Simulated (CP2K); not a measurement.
# BNH3F3 (SMILES [NH3+][B-](F)(F)F) at SVWN5/cc-pVDZ

What is the energy change on altering one bond length of BNH3F3 at SVWN5/cc-pVDZ? 

The results are computed with CP2K 2026.2.

5 further runs of the same task are left out: 3 that didn't finish, 2 set aside as unsound or not needed.

### 1 The system as given

BNH3F3: 8 atoms, total charge 0, spin state singlet. SMILES: `[NH3+][B-](F)(F)F`. The shape is that of a PBE0-D4/def2-TZVP optimisation.

Bond lengths: N1–B2 1.674 Å, B2–F3 1.368 Å, B2–F4 1.368 Å, B2–F5 1.368 Å, N1–H6 1.015 Å, N1–H7 1.015 Å, N1–H8 1.015 Å. Some angles: N1–B2–F3 104.1°, N1–B2–F4 104.1°, N1–B2–F5 104.1°, F3–B2–F4 114.2°, F3–B2–F5 114.2°, F4–B2–F5 114.2°, B2–N1–H6 110.1°, B2–N1–H7 110.1°, B2–N1–H8 110.1°, H6–N1–H7 108.9°.

### 2 The energy at SVWN5/cc-pVDZ

Contents of molecule.xyz:

```xyz
8

N     -0.501800    -0.052400     0.645700
B      0.531500     0.038700    -0.668100
F      1.521100    -0.860400    -0.378100
F     -0.251400    -0.312100    -1.733900
F      0.943600     1.343300    -0.679400
H     -1.280300     0.587300     0.522000
H     -0.006300     0.194600     1.496700
H     -0.864300    -0.996100     0.739300
```

Contents of run.inp:

```
&GLOBAL
  PROJECT run
  RUN_TYPE ENERGY
  PRINT_LEVEL MEDIUM
&END GLOBAL
&FORCE_EVAL
  METHOD Quickstep
  &DFT
    BASIS_SET_FILE_NAME ./cc_pvdz.basis
    POTENTIAL_FILE_NAME POTENTIAL
    CHARGE 0
    MULTIPLICITY 1
    ! Quickstep
    &QS
      METHOD GAPW
      EPS_DEFAULT 1.0E-10
    &END QS
    &MGRID
      CUTOFF 280
      REL_CUTOFF 50
      NGRIDS 4
    &END MGRID
    ! no periodic images
    &POISSON
      PERIODIC NONE
      POISSON_SOLVER MULTIPOLE
    &END POISSON
    ! self-consistent field
    &SCF
      SCF_GUESS ATOMIC
      EPS_SCF 1.0E-07
      MAX_SCF 40
      &OT ON
        MINIMIZER CG
        PRECONDITIONER FULL_SINGLE_INVERSE
      &END OT
      &OUTER_SCF
        EPS_SCF 1.0E-07
        MAX_SCF 10
      &END OUTER_SCF
    &END SCF
    ! exchange and correlation
    &XC
      &XC_FUNCTIONAL
        &LDA_X
        &END LDA_X
        &LDA_C_VWN
        &END LDA_C_VWN
      &END XC_FUNCTIONAL
    &END XC
    ! extra output
    &PRINT
      &MOMENTS
        PERIODIC F
        REFERENCE COM
        MAX_MOMENT 1
      &END MOMENTS
      &MO_CUBES
        NLUMO 3
        NHOMO -1
        WRITE_CUBE F
      &END MO_CUBES
      &LOWDIN ON
      &END LOWDIN
      &HIRSHFELD OFF
      &END HIRSHFELD
    &END PRINT
  &END DFT
  ! structure
  &SUBSYS
    ! vacuum box
    &CELL
      ABC [angstrom] 9.8 9.3 10.2
      PERIODIC NONE
    &END CELL
    &TOPOLOGY
      COORD_FILE_NAME molecule.xyz
      COORD_FILE_FORMAT XYZ
      &CENTER_COORDINATES
      &END CENTER_COORDINATES
    &END TOPOLOGY
    &KIND N
      BASIS_SET cc-pVDZ
      POTENTIAL ALL
      LEBEDEV_GRID 194
      RADIAL_GRID 100
    &END KIND
    &KIND B
      BASIS_SET cc-pVDZ
      POTENTIAL ALL
      LEBEDEV_GRID 194
      RADIAL_GRID 100
    &END KIND
    &KIND F
      BASIS_SET cc-pVDZ
      POTENTIAL ALL
      LEBEDEV_GRID 194
      RADIAL_GRID 100
    &END KIND
    &KIND H
      BASIS_SET cc-pVDZ
      POTENTIAL ALL
      LEBEDEV_GRID 194
      RADIAL_GRID 100
    &END KIND
  &END SUBSYS
&END FORCE_EVAL
```

Launch:

```
$ OMP_NUM_THREADS=1 cp2k.psmp -i run.inp > run.out 2>&1
```

What it wrote (excerpt; [...] marks lines left out):

```text
CP2K| version string:                                       CP2K version 2026.2
[...]
 GLOBAL| Method name                                                        CP2K
[...]
 GLOBAL| Run type                                                         ENERGY
[...]
 DFT| Spin restricted Kohn-Sham (RKS) calculation                            RKS
 DFT| Multiplicity                                                             1
[...]
 DFT| Charge                                                                   0
[...]
 FUNCTIONAL| LDA_X:
[...]
 FUNCTIONAL| LDA_C_VWN:
[...]
 QS| Method:                                                                GAPW
[...]
 QS| Density cutoff [a.u.]:                                                140.0
[...]
 QS| Relative density cutoff [a.u.]:                                        25.0
[...]
                             - Atoms:                                          8
[...]
                             - Spherical basis functions:                     85
[...]
 Number of electrons:                                                         42
[...]
     1 OT CG       0.80E-01    0.4     0.52301468      -367.0158954595 -3.67E+02
[...]
    38 OT CG       0.50E-02    0.4     0.00000010      -378.5239616633 -2.84E-13
  *** SCF run converged in    38 steps ***
[...]
  Overlap energy of the core charge distribution:               0.00000591850808
  Self energy of the core charge distribution:               -381.97350548299426
  Core Hamiltonian energy:                                    -26.23007317886705
  Hartree energy:                                              84.46030879483513
  Exchange-correlation energy:                                -15.10097944776600
[...]
                     Mulliken Population Analysis
 #  Atom  Element  Kind  Atomic population                           Net charge
       1     N        1          7.001734                             -0.001734
       2     B        2          5.060585                             -0.060585
       3     F        3          9.140695                             -0.140695
       4     F        3          9.140914                             -0.140914
       5     F        3          9.140419                             -0.140419
       6     H        4          0.838541                              0.161459
       7     H        4          0.838318                              0.161682
       8     H        4          0.838793                              0.161207
 # Total charge                             42.000000                  0.000000
[...]
  Dipole moment [Debye]
    X= -0.3819060E+01 Y= -0.3384265E+00 Z=  0.4851844E+01  Total=      6.1838613
[...]
 HOMO - LUMO gap [eV] :    7.162838
 ENERGY| Total FORCE_EVAL ( QS ) energy [hartree]           -378.523961663303680
[...]
```

Run time: 55 s. Hardware: 1 thread of Arm Neoverse V2, shared host; peak memory 0.5 GiB.

### 3 The distorted shape

Contents of molecule.inp:

```
&GLOBAL
   PROJECT molecule
   RUN_TYPE ENERGY
   PRINT_LEVEL MEDIUM
&END GLOBAL
&FORCE_EVAL
   METHOD Quickstep
   &DFT
      BASIS_SET_FILE_NAME ./cc_pvdz.basis
      POTENTIAL_FILE_NAME POTENTIAL
      CHARGE 0
      MULTIPLICITY 1
      &QS
         METHOD GAPW
         EPS_DEFAULT 1.0E-10
      &END QS
      &MGRID
         CUTOFF 280
         REL_CUTOFF 50
         NGRIDS 4
      &END MGRID
      &POISSON
         PERIODIC NONE
         POISSON_SOLVER MULTIPOLE
      &END POISSON
      &SCF
         SCF_GUESS ATOMIC
         EPS_SCF 1.0E-06
         MAX_SCF 50
         &OT ON
            MINIMIZER DIIS
            PRECONDITIONER FULL_ALL
         &END OT
         &OUTER_SCF
            EPS_SCF 1.0E-06
            MAX_SCF 5
         &END OUTER_SCF
      &END SCF
      &XC
         &XC_FUNCTIONAL
            &LDA_X
            &END LDA_X
            &LDA_C_VWN
            &END LDA_C_VWN
         &END XC_FUNCTIONAL
      &END XC
      &PRINT
         &MOMENTS
            PERIODIC F
            REFERENCE COM
            MAX_MOMENT 1
         &END MOMENTS
         &MO_CUBES
            NLUMO 5
            NHOMO -1
            WRITE_CUBE F
         &END MO_CUBES
         &LOWDIN ON
         &END LOWDIN
         &HIRSHFELD OFF
         &END HIRSHFELD
      &END PRINT
   &END DFT
   &SUBSYS
      &CELL
         ABC [angstrom] 9.8 9.3 10.9
         PERIODIC NONE
      &END CELL
      &COORD
         N     -0.898177    -0.249988    -0.035060
         B      0.135123    -0.158888    -1.348860
         F      1.124723    -1.057988    -1.058860
         F     -0.647777    -0.509688    -2.414660
         F      0.547223     1.145712    -1.360160
         H     -1.676677     0.389712    -0.158760
         H     -0.006300     0.194600     1.496700
         H     -1.260677    -1.193688     0.058540
      &END COORD
      &TOPOLOGY
         &CENTER_COORDINATES
         &END CENTER_COORDINATES
      &END TOPOLOGY
      &KIND N
         BASIS_SET cc-pVDZ
         POTENTIAL ALL
         LEBEDEV_GRID 194
         RADIAL_GRID 100
      &END KIND
      &KIND B
         BASIS_SET cc-pVDZ
         POTENTIAL ALL
         LEBEDEV_GRID 194
         RADIAL_GRID 100
      &END KIND
      &KIND F
         BASIS_SET cc-pVDZ
         POTENTIAL ALL
         LEBEDEV_GRID 194
         RADIAL_GRID 100
      &END KIND
      &KIND H
         BASIS_SET cc-pVDZ
         POTENTIAL ALL
         LEBEDEV_GRID 194
         RADIAL_GRID 100
      &END KIND
   &END SUBSYS
&END FORCE_EVAL
```

Launch:

```
$ OMP_NUM_THREADS=1 cp2k.psmp -i molecule.inp -o molecule.out
```

What it wrote (excerpt; [...] marks lines left out):

```text
CP2K| version string:                                       CP2K version 2026.2
[...]
 GLOBAL| Method name                                                        CP2K
[...]
 GLOBAL| Run type                                                         ENERGY
[...]
 DFT| Spin restricted Kohn-Sham (RKS) calculation                            RKS
 DFT| Multiplicity                                                             1
[...]
 DFT| Charge                                                                   0
[...]
 FUNCTIONAL| LDA_X:
[...]
 FUNCTIONAL| LDA_C_VWN:
[...]
 QS| Method:                                                                GAPW
[...]
 QS| Density cutoff [a.u.]:                                                140.0
[...]
 QS| Relative density cutoff [a.u.]:                                        25.0
[...]
                             - Atoms:                                          8
[...]
                             - Spherical basis functions:                     85
[...]
 Number of electrons:                                                         42
[...]
     1 OT DIIS     0.15E+00    0.4     0.34629925      -359.3048753059 -3.59E+02
[...]
     4 OT DIIS     0.15E+00    0.4     0.00000048      -378.3945351288 -2.17E-10
  *** SCF run converged in     4 steps ***
[...]
  Overlap energy of the core charge distribution:               0.00000574138696
  Self energy of the core charge distribution:               -381.97350548299426
  Core Hamiltonian energy:                                    -26.64534540748710
  Hartree energy:                                              84.85443394749890
  Exchange-correlation energy:                                -14.92886094347660
[...]
  Dipole moment [Debye]
    X= -0.3449408E+01 Y= -0.2103230E+00 Z=  0.5077237E+01  Total=      6.1417417
[...]
 WARNING : did not converge in ot_eigensolver
 number of iterations          299  exceeded maximum
 current gradient / target gradient   7.2681131471712089E-005  /    1.0000000000000001E-005
[...]
 HOMO - LUMO gap [eV] :    2.197583
 ENERGY| Total FORCE_EVAL ( QS ) energy [hartree]           -378.394535128845689
[...]
```

Wall time 27 s (1 thread of Arm Neoverse V2, shared host); peak memory 0.53 GiB.

### 4 Outcome

Level: SVWN5/cc-pVDZ.

| quantity | value |
| --- | --- |
| first shape: total energy | -378.52396 Eh |
| first shape: dipole moment | 6.18 D |
| first shape: HOMO energy | -7.63 eV |
| first shape: LUMO energy | -0.47 eV |
| first shape: HOMO–LUMO gap | 7.16 eV |
| distorted shape: total energy | -378.39454 Eh |
| distorted shape: dipole moment | 6.14 D |
| distorted shape: HOMO energy | -7.59 eV |
| distorted shape: LUMO energy | -5.39 eV |
| distorted shape: HOMO–LUMO gap | 2.20 eV |
| energy change with the N1–H7 bond stretched from 1.015 to 1.827 Å | 3.522 eV |

In words: With the N1–H7 bond stretched from 1.015 to 1.827 Å the energy rises by 3.52 eV (81 kcal/mol). The first shape isn't relaxed at this level, so the change isn't measured from a minimum.
